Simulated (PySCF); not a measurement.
# C₃H₇BO₂: core binding energies at several levels of theory

How much do the core binding energies of C₃H₇BO₂ (`B1OCCCO1`) depend on the level of theory, and what does each level cost?

Computed with PySCF 2.14.0, with density-fitted response routines of our own, on a single molecule in the gas phase. Atoms count from 0, in the outputs and in this text.

## 1. Starting geometry

13 atoms, charge 0, multiplicity 1; geometry from: GFN2-xTB. The atoms were then displaced at random by about 0.01 Å, so the start is not that level's minimum.

Bonds of the start (Å): B0–O1 1.32, O1–C2 1.41, C2–C3 1.49, C3–C4 1.56, C4–O5 1.43, O5–B0 1.35, B0–H6 1.19, C2–H7 1.13, C2–H8 1.07, C3–H9 1.11, C3–H10 1.08, C4–H11 1.08, C4–H12 1.10.

## 2. Optimising the geometry at PBE0-D3(BJ)/def2-SVP

Job settings and geometry (Å):

```
{"job": {"xc": "PBE0", "basis": "def2-SVP", "d3": "d3bj", "grid": 1, "shake": 0.01, "kind": "geom"}, "charge": 0, "multiplicity": 1}
B     -0.570760     1.579890     0.240500
O      0.741410     1.431190     0.147630
C      1.250950     0.157390    -0.167030
C      0.361820    -0.952930     0.288920
C     -1.064120    -0.687570    -0.290520
O     -1.503990     0.630720     0.030010
H     -0.979640     2.668320     0.503530
H      2.255970     0.084840     0.340130
H      1.433950     0.107740    -1.222990
H      0.266460    -0.949780     1.392680
H      0.686620    -1.927710    -0.032780
H     -1.045180    -0.793180    -1.365280
H     -1.827690    -1.365810     0.124890
```

Command:

```sh
$ OMP_NUM_THREADS=1 python probes_run.py task.json out
```

This one command runs all jobs of the session in turn.

The log of the run:

```text
step   0  E = -293.36543158  max force = 0.042834
step   1  E = -293.37129079  max force = 0.010723
step   2  E = -293.37155686  max force = 0.003828
step   3  E = -293.37158260  max force = 0.000859
step   4  E = -293.37158506  max force = 0.000304
optimisation converged
```

Run time: 26 s. Hardware: 1 thread of Arm Neoverse V1, shared host; peak memory 0.5 GiB.

The steps of the relaxation:

```
step  energy from step 0 (eV)  largest force component (eV/Å)
   0                   0.0000                          2.2026
   1                  -0.1594                          0.5514
   2                  -0.1667                          0.1968
   3                  -0.1674                          0.0442
   4                  -0.1674                          0.0156
```

Close pairs (by a distance rule), those that changed most:

```
  bond  before (Å)  after (Å)  change (Å)
 C3–C4       1.562      1.517      -0.045
 B0–O1       1.324      1.359      +0.035
 C2–H8       1.073      1.105      +0.032
 C2–H7       1.128      1.101      -0.027
C4–H11       1.080      1.105      +0.025
C3–H10       1.077      1.101      +0.024
 C2–C3       1.494      1.517      +0.023
 C4–O5       1.426      1.412      -0.014
```

The next job starts from the end point, and lists it.

```csv
at the end point,value
point group (found at 0.08 Å tolerance),Cs
"rotational constants (GHz, main isotopes)","5.256, 4.871, 2.755"
dipole moment (D),3.15
```

## 3. X-ray photoelectron lines: SCAN, X2C

Job settings and geometry (Å):

```
{"job": {"kind": "xps"}, "charge": 0, "multiplicity": 1}
B     -0.406023     1.063499    -0.123944
O      0.934661     0.874397    -0.239257
C      1.449593    -0.398306    -0.570079
C      0.504620    -1.505653    -0.143430
C     -0.885963    -1.223443    -0.680487
O     -1.315865     0.075942    -0.332821
H     -0.805640     2.159235     0.180736
H      2.430691    -0.502672    -0.080883
H      1.624502    -0.441291    -1.660245
H      0.469035    -1.555685     0.958206
H      0.866713    -2.481147    -0.503674
H     -0.900668    -1.322962    -1.780953
H     -1.621065    -1.939146    -0.280625
```

With the program's defaults for keys left out, this is: delta-SCF UKS SCAN, pcX-2 on the ionised atom, pcseg-1 elsewhere, spin-free X2C.

The log of the run:

```text
ground state, core basis on atom 0 (B), 150 functions
  cycle   1  E = -293.78487656  |g| = 7.43e-01
  cycle   2  E = -293.60847630  |g| = 1.22e+00
  cycle   3  E = -293.88969334  |g| = 1.17e-01
  cycle   4  E = -293.89235485  |g| = 3.86e-02
  cycle   5  E = -293.89270935  |g| = 1.07e-02
  cycle   6  E = -293.89273534  |g| = 2.21e-03
  cycle   7  E = -293.89273666  |g| = 1.27e-03
  cycle   8  E = -293.89273636  |g| = 4.44e-04
  E(ground) = -293.90896643 Eh
hole in B 1s of atom 0
  cycle   1  E = -286.26514661  |g| = 1.17e+00
  cycle   2  E = -285.13731674  |g| = 1.76e+00
  cycle   3  E = -286.56992929  |g| = 3.90e-01
  cycle   4  E = -286.64272182  |g| = 1.69e-01
  cycle   5  E = -286.65570912  |g| = 4.90e-02
  cycle   6  E = -286.65669842  |g| = 2.42e-02
  cycle   7  E = -286.65681161  |g| = 1.91e-02
  cycle   8  E = -286.65696035  |g| = 8.34e-03
  cycle   9  E = -286.65699425  |g| = 3.69e-03
  cycle  10  E = -286.65700857  |g| = 1.42e-03
  cycle  11  E = -286.65701195  |g| = 3.60e-04
  E(ion) = -286.67212956 Eh   <S^2> = 0.7874   hole on atom = 1.000   binding energy = 196.924 eV
ground state, core basis on atom 1 (O), 150 functions
  cycle   1  E = -293.92496663  |g| = 1.02e-01
  cycle   2  E = -293.92377947  |g| = 9.50e-02
  cycle   3  E = -293.92471566  |g| = 6.06e-02
  cycle   4  E = -293.92533463  |g| = 1.00e-02
  cycle   5  E = -293.92535417  |g| = 1.16e-03
  cycle   6  E = -293.92535355  |g| = 3.95e-04
  E(ground) = -293.93770764 Eh
hole in O 1s of atom 1
  cycle   1  E = -273.31248535  |g| = 2.23e+00
  cycle   2  E = -272.67617183  |g| = 2.31e+00
  cycle   3  E = -274.01037255  |g| = 5.80e-01
  cycle   4  E = -274.02740343  |g| = 5.19e-01
  cycle   5  E = -274.13061736  |g| = 8.33e-02
  cycle   6  E = -274.13294812  |g| = 2.95e-02
  cycle   7  E = -274.13336936  |g| = 5.82e-03
  cycle   8  E = -274.13338548  |g| = 1.65e-03
  cycle   9  E = -274.13338559  |g| = 8.26e-04
  cycle  10  E = -274.13338723  |g| = 2.96e-04
  E(ion) = -274.14613473 Eh   <S^2> = 0.7621   hole on atom = 1.000   binding energy = 538.556 eV
ground state, core basis on atom 2 (C), 150 functions
  cycle   1  E = -293.89684384  |g| = 9.36e-02
  cycle   2  E = -293.89384560  |g| = 1.47e-01
  cycle   3  E = -293.89775697  |g| = 2.31e-02
  cycle   4  E = -293.89781964  |g| = 1.47e-02
  cycle   5  E = -293.89786191  |g| = 9.38e-04
  cycle   6  E = -293.89786186  |g| = 2.33e-04
  E(ground) = -293.91237839 Eh
hole in C 1s of atom 2
  cycle   1  E = -282.59083963  |g| = 1.51e+00
  cycle   2  E = -281.15373708  |g| = 2.26e+00
  cycle   3  E = -283.06737188  |g| = 4.22e-01
  cycle   4  E = -283.11407952  |g| = 2.94e-01
  cycle   5  E = -283.14251081  |g| = 1.18e-01
  cycle   6  E = -283.14747539  |g| = 2.81e-02
  cycle   7  E = -283.14777966  |g| = 1.15e-02
  cycle   8  E = -283.14783131  |g| = 5.31e-03
  cycle   9  E = -283.14784895  |g| = 1.98e-03
  cycle  10  E = -283.14785391  |g| = 1.01e-03
  cycle  11  E = -283.14785368  |g| = 4.31e-04
  E(ion) = -283.16175318 Eh   <S^2> = 0.7739   hole on atom = 1.000   binding energy = 292.539 eV
ground state, core basis on atom 3 (C), 150 functions
  cycle   1  E = -293.89549856  |g| = 5.88e-02
  cycle   2  E = -293.89546071  |g| = 2.42e-02
  cycle   3  E = -293.89547496  |g| = 2.35e-02
  cycle   4  E = -293.89558402  |g| = 6.21e-03
  cycle   5  E = -293.89559162  |g| = 6.52e-04
  cycle   6  E = -293.89559058  |g| = 1.76e-04
  E(ground) = -293.91089275 Eh
hole in C 1s of atom 3
  cycle   1  E = -282.63315085  |g| = 1.51e+00
  cycle   2  E = -281.84090628  |g| = 1.92e+00
  cycle   3  E = -283.12888880  |g| = 4.07e-01
  cycle   4  E = -283.16551134  |g| = 2.78e-01
  cycle   5  E = -283.19320445  |g| = 4.85e-02
  cycle   6  E = -283.19401225  |g| = 5.99e-03
  cycle   7  E = -283.19403138  |g| = 4.07e-03
  cycle   8  E = -283.19403947  |g| = 1.84e-03
  cycle   9  E = -283.19404250  |g| = 1.33e-03
  cycle  10  E = -283.19404437  |g| = 6.66e-04
  cycle  11  E = -283.19404385  |g| = 1.41e-04
  E(ion) = -283.20867059 Eh   <S^2> = 0.7684   hole on atom = 1.000   binding energy = 291.222 eV
```

It took 33 s on 1 thread of Arm Neoverse V1, shared host; peak memory 0.52 GiB.

Binding energies by hole, beside the orbital energy of the ground state; the difference holds orbital relaxation and, for a density functional, its self-interaction error:

```csv
hole,stands for,environment,ΔSCF (eV),−ε (eV),⟨S²⟩
B1s on B0,B0,"boron bonded to 2 O, H, in a 6-membered ring",196.92,180.6,0.787
O1s on O1,"O1, O5","oxygen bonded to C, B, in a 6-membered ring",538.56,516.9,0.762
C1s on C2,"C2, C4",sp3 CH2 bonded to O,292.54,275.3,0.774
C1s on C3,C3,sp3 CH2 in a ring,291.22,274.1,0.768
```

Each hole run stands for the others of its class of like atoms.

## 4. Core holes by ΔSCF: B3LYP, X2C

Settings changed since step 3:

```diff
@@ -1,2 +1,2 @@
-{"job": {"kind": "xps"}, "charge": 0, "multiplicity": 1}
+{"job": {"kind": "xps", "xc": "B3LYP"}, "charge": 0, "multiplicity": 1}
 B     -0.406023     1.063499    -0.123944
```

Level: delta-SCF UKS B3LYP, pcX-2 on the ionised atom, pcseg-1 elsewhere, spin-free X2C.

The log of the run:

```text
ground state, core basis on atom 0 (B), 150 functions
  cycle   1  E = -293.92705945  |g| = 7.65e-01
  cycle   2  E = -293.78013171  |g| = 1.18e+00
  cycle   3  E = -294.03597418  |g| = 7.75e-02
  cycle   4  E = -294.03704668  |g| = 3.09e-02
  cycle   5  E = -294.03726643  |g| = 7.75e-03
  cycle   6  E = -294.03728100  |g| = 8.19e-04
  cycle   7  E = -294.03728148  |g| = 2.84e-04
  E(ground) = -294.03721204 Eh
hole in B 1s of atom 0
  cycle   1  E = -286.38971571  |g| = 1.17e+00
  cycle   2  E = -285.64254214  |g| = 1.59e+00
  cycle   3  E = -286.72192357  |g| = 3.56e-01
  cycle   4  E = -286.77559722  |g| = 1.62e-01
  cycle   5  E = -286.78609434  |g| = 4.03e-02
  cycle   6  E = -286.78669748  |g| = 1.77e-02
  cycle   7  E = -286.78682534  |g| = 3.49e-03
  cycle   8  E = -286.78683264  |g| = 3.00e-03
  cycle   9  E = -286.78683712  |g| = 1.36e-03
  cycle  10  E = -286.78683965  |g| = 3.04e-04
  E(ion) = -286.78666101 Eh   <S^2> = 0.7631   hole on atom = 1.000   binding energy = 197.298 eV
ground state, core basis on atom 1 (O), 150 functions
  cycle   1  E = -294.06594566  |g| = 6.90e-02
  cycle   2  E = -294.06568981  |g| = 4.85e-02
  cycle   3  E = -294.06585511  |g| = 3.80e-02
  cycle   4  E = -294.06610001  |g| = 3.78e-03
  cycle   5  E = -294.06610233  |g| = 7.79e-04
  cycle   6  E = -294.06610290  |g| = 1.62e-04
  E(ground) = -294.06595602 Eh
hole in O 1s of atom 1
  cycle   1  E = -273.46719915  |g| = 2.24e+00
  cycle   2  E = -273.02139247  |g| = 2.23e+00
  cycle   3  E = -274.22003547  |g| = 4.30e-01
  cycle   4  E = -274.23353312  |g| = 3.60e-01
  cycle   5  E = -274.28219722  |g| = 4.68e-02
  cycle   6  E = -274.28289937  |g| = 1.47e-02
  cycle   7  E = -274.28300245  |g| = 2.23e-03
  cycle   8  E = -274.28300504  |g| = 5.16e-04
  cycle   9  E = -274.28300510  |g| = 2.48e-04
  E(ion) = -274.28275182 Eh   <S^2> = 0.7568   hole on atom = 1.000   binding energy = 538.328 eV
ground state, core basis on atom 2 (C), 150 functions
  cycle   1  E = -294.03909454  |g| = 6.53e-02
  cycle   2  E = -294.03821136  |g| = 8.72e-02
  cycle   3  E = -294.03952953  |g| = 1.50e-02
  cycle   4  E = -294.03955965  |g| = 7.63e-03
  cycle   5  E = -294.03957179  |g| = 7.92e-04
  cycle   6  E = -294.03957153  |g| = 1.57e-04
  E(ground) = -294.03945636 Eh
hole in C 1s of atom 2
  cycle   1  E = -282.73594286  |g| = 1.51e+00
  cycle   2  E = -281.81352111  |g| = 2.02e+00
  cycle   3  E = -283.24467051  |g| = 3.10e-01
  cycle   4  E = -283.28250768  |g| = 9.69e-02
  cycle   5  E = -283.28510382  |g| = 6.18e-02
  cycle   6  E = -283.28647587  |g| = 1.02e-02
  cycle   7  E = -283.28652360  |g| = 2.95e-03
  cycle   8  E = -283.28652859  |g| = 1.81e-03
  cycle   9  E = -283.28653031  |g| = 7.02e-04
  cycle  10  E = -283.28653075  |g| = 1.73e-04
  E(ion) = -283.28641172 Eh   <S^2> = 0.7614   hole on atom = 1.000   binding energy = 292.605 eV
ground state, core basis on atom 3 (C), 150 functions
  cycle   1  E = -294.03768226  |g| = 4.29e-02
  cycle   2  E = -294.03767060  |g| = 1.72e-02
  cycle   3  E = -294.03769320  |g| = 1.37e-02
  cycle   4  E = -294.03773503  |g| = 2.04e-03
  cycle   5  E = -294.03773598  |g| = 3.61e-04
  E(ground) = -294.03764519 Eh
hole in C 1s of atom 3
  cycle   1  E = -282.77954436  |g| = 1.52e+00
  cycle   2  E = -282.18694876  |g| = 1.81e+00
  cycle   3  E = -283.29222441  |g| = 3.21e-01
  cycle   4  E = -283.31860529  |g| = 1.98e-01
  cycle   5  E = -283.33239949  |g| = 2.82e-02
  cycle   6  E = -283.33271649  |g| = 2.75e-03
  cycle   7  E = -283.33272365  |g| = 1.28e-03
  cycle   8  E = -283.33272490  |g| = 7.08e-04
  cycle   9  E = -283.33272504  |g| = 2.24e-04
  E(ion) = -283.33269997 Eh   <S^2> = 0.7598   hole on atom = 1.000   binding energy = 291.296 eV
```

Run time: 33 s. Hardware: 1 thread of Arm Neoverse V1, shared host; peak memory 0.6 GiB.

The holes in one table. −ε is the ground-state orbital energy:

```
     hole  stands for                                   environment  ΔSCF (eV)  −ε (eV)   ⟨S²⟩
B1s on B0          B0  boron bonded to 2 O, H, in a 6-membered ring     197.30    184.4  0.763
O1s on O1      O1, O5   oxygen bonded to C, B, in a 6-membered ring     538.33    521.1  0.757
C1s on C2      C2, C4                           sp3 CH2 bonded to O     292.61    278.7  0.761
C1s on C3          C3                             sp3 CH2 in a ring     291.30    277.4  0.760
```

Each hole run stands for the others of its class of like atoms.

## 5. Core holes by ΔSCF: PBE0, X2C

Settings changed since step 4:

```diff
@@ -1,2 +1,2 @@
-{"job": {"kind": "xps", "xc": "B3LYP"}, "charge": 0, "multiplicity": 1}
+{"job": {"kind": "xps", "xc": "PBE0"}, "charge": 0, "multiplicity": 1}
 B     -0.406023     1.063499    -0.123944
```

Level: delta-SCF UKS PBE0, pcX-2 on the ionised atom, pcseg-1 elsewhere, spin-free X2C.

The log of the run:

```text
ground state, core basis on atom 0 (B), 150 functions
  cycle   1  E = -293.59607053  |g| = 6.89e-01
  cycle   2  E = -293.50903303  |g| = 9.83e-01
  cycle   3  E = -293.68558840  |g| = 6.25e-02
  cycle   4  E = -293.68627751  |g| = 2.48e-02
  cycle   5  E = -293.68641800  |g| = 6.08e-03
  cycle   6  E = -293.68642655  |g| = 5.44e-04
  cycle   7  E = -293.68642586  |g| = 2.23e-04
  E(ground) = -293.68645345 Eh
hole in B 1s of atom 0
  cycle   1  E = -286.06573360  |g| = 1.18e+00
  cycle   2  E = -285.50324344  |g| = 1.46e+00
  cycle   3  E = -286.40201036  |g| = 3.47e-01
  cycle   4  E = -286.45296506  |g| = 1.47e-01
  cycle   5  E = -286.46136476  |g| = 3.39e-02
  cycle   6  E = -286.46182116  |g| = 1.42e-02
  cycle   7  E = -286.46191421  |g| = 3.33e-03
  cycle   8  E = -286.46192688  |g| = 2.37e-03
  cycle   9  E = -286.46193157  |g| = 1.86e-03
  cycle  10  E = -286.46193525  |g| = 3.40e-04
  E(ion) = -286.46187529 Eh   <S^2> = 0.7707   hole on atom = 1.000   binding energy = 196.591 eV
ground state, core basis on atom 1 (O), 150 functions
  cycle   1  E = -293.71631559  |g| = 9.17e-02
  cycle   2  E = -293.71612774  |g| = 4.33e-02
  cycle   3  E = -293.71608171  |g| = 4.68e-02
  cycle   4  E = -293.71645916  |g| = 2.94e-03
  cycle   5  E = -293.71646040  |g| = 6.11e-04
  cycle   6  E = -293.71645948  |g| = 1.45e-04
  E(ground) = -293.71637839 Eh
hole in O 1s of atom 1
  cycle   1  E = -273.13166024  |g| = 2.24e+00
  cycle   2  E = -272.81951052  |g| = 2.11e+00
  cycle   3  E = -273.89838981  |g| = 3.92e-01
  cycle   4  E = -273.91672736  |g| = 2.96e-01
  cycle   5  E = -273.94969822  |g| = 4.00e-02
  cycle   6  E = -273.95021919  |g| = 1.14e-02
  cycle   7  E = -273.95028156  |g| = 2.00e-03
  cycle   8  E = -273.95028406  |g| = 5.32e-04
  cycle   9  E = -273.95028419  |g| = 2.36e-04
  E(ion) = -273.95006277 Eh   <S^2> = 0.7581   hole on atom = 1.000   binding energy = 537.869 eV
ground state, core basis on atom 2 (C), 150 functions
  cycle   1  E = -293.68922403  |g| = 8.13e-02
  cycle   2  E = -293.68830106  |g| = 9.22e-02
  cycle   3  E = -293.68974377  |g| = 2.14e-02
  cycle   4  E = -293.68981754  |g| = 7.19e-03
  cycle   5  E = -293.68982850  |g| = 6.26e-04
  cycle   6  E = -293.68982918  |g| = 1.45e-04
  E(ground) = -293.68975954 Eh
hole in C 1s of atom 2
  cycle   1  E = -282.40810376  |g| = 1.51e+00
  cycle   2  E = -281.72104806  |g| = 1.85e+00
  cycle   3  E = -282.91910943  |g| = 2.99e-01
  cycle   4  E = -282.95457036  |g| = 7.88e-02
  cycle   5  E = -282.95649989  |g| = 4.33e-02
  cycle   6  E = -282.95719091  |g| = 8.00e-03
  cycle   7  E = -282.95722139  |g| = 3.37e-03
  cycle   8  E = -282.95722789  |g| = 1.92e-03
  cycle   9  E = -282.95723035  |g| = 6.96e-04
  cycle  10  E = -282.95723084  |g| = 1.82e-04
  E(ion) = -282.95715426 Eh   <S^2> = 0.7652   hole on atom = 1.000   binding energy = 292.049 eV
ground state, core basis on atom 3 (C), 150 functions
  cycle   1  E = -293.68800269  |g| = 5.91e-02
  cycle   2  E = -293.68799906  |g| = 1.71e-02
  cycle   3  E = -293.68800836  |g| = 1.57e-02
  cycle   4  E = -293.68806419  |g| = 2.13e-03
  cycle   5  E = -293.68806528  |g| = 2.96e-04
  E(ground) = -293.68805397 Eh
hole in C 1s of atom 3
  cycle   1  E = -282.45117412  |g| = 1.52e+00
  cycle   2  E = -282.01089695  |g| = 1.68e+00
  cycle   3  E = -282.96678707  |g| = 3.02e-01
  cycle   4  E = -282.99310275  |g| = 1.64e-01
  cycle   5  E = -283.00267850  |g| = 2.45e-02
  cycle   6  E = -283.00292451  |g| = 2.81e-03
  cycle   7  E = -283.00293196  |g| = 1.43e-03
  cycle   8  E = -283.00293448  |g| = 8.20e-04
  cycle   9  E = -283.00293496  |g| = 1.88e-04
  E(ion) = -283.00298243 Eh   <S^2> = 0.7629   hole on atom = 1.000   binding energy = 290.756 eV
```

Run time: 32 s. Hardware: 1 thread of Arm Neoverse V1, shared host; peak memory 0.59 GiB.

Binding energies by hole, beside the orbital energy of the ground state; the difference holds orbital relaxation and, for a density functional, its self-interaction error:

```
     hole  stands for                                   environment  ΔSCF (eV)  −ε (eV)   ⟨S²⟩
B1s on B0          B0  boron bonded to 2 O, H, in a 6-membered ring     196.59    185.3  0.771
O1s on O1      O1, O5   oxygen bonded to C, B, in a 6-membered ring     537.87    523.3  0.758
C1s on C2      C2, C4                           sp3 CH2 bonded to O     292.05    280.0  0.765
C1s on C3          C3                             sp3 CH2 in a ring     290.76    278.8  0.763
```

Each hole run stands for the others of its class of like atoms.

(Continued in part 2 of 3.)
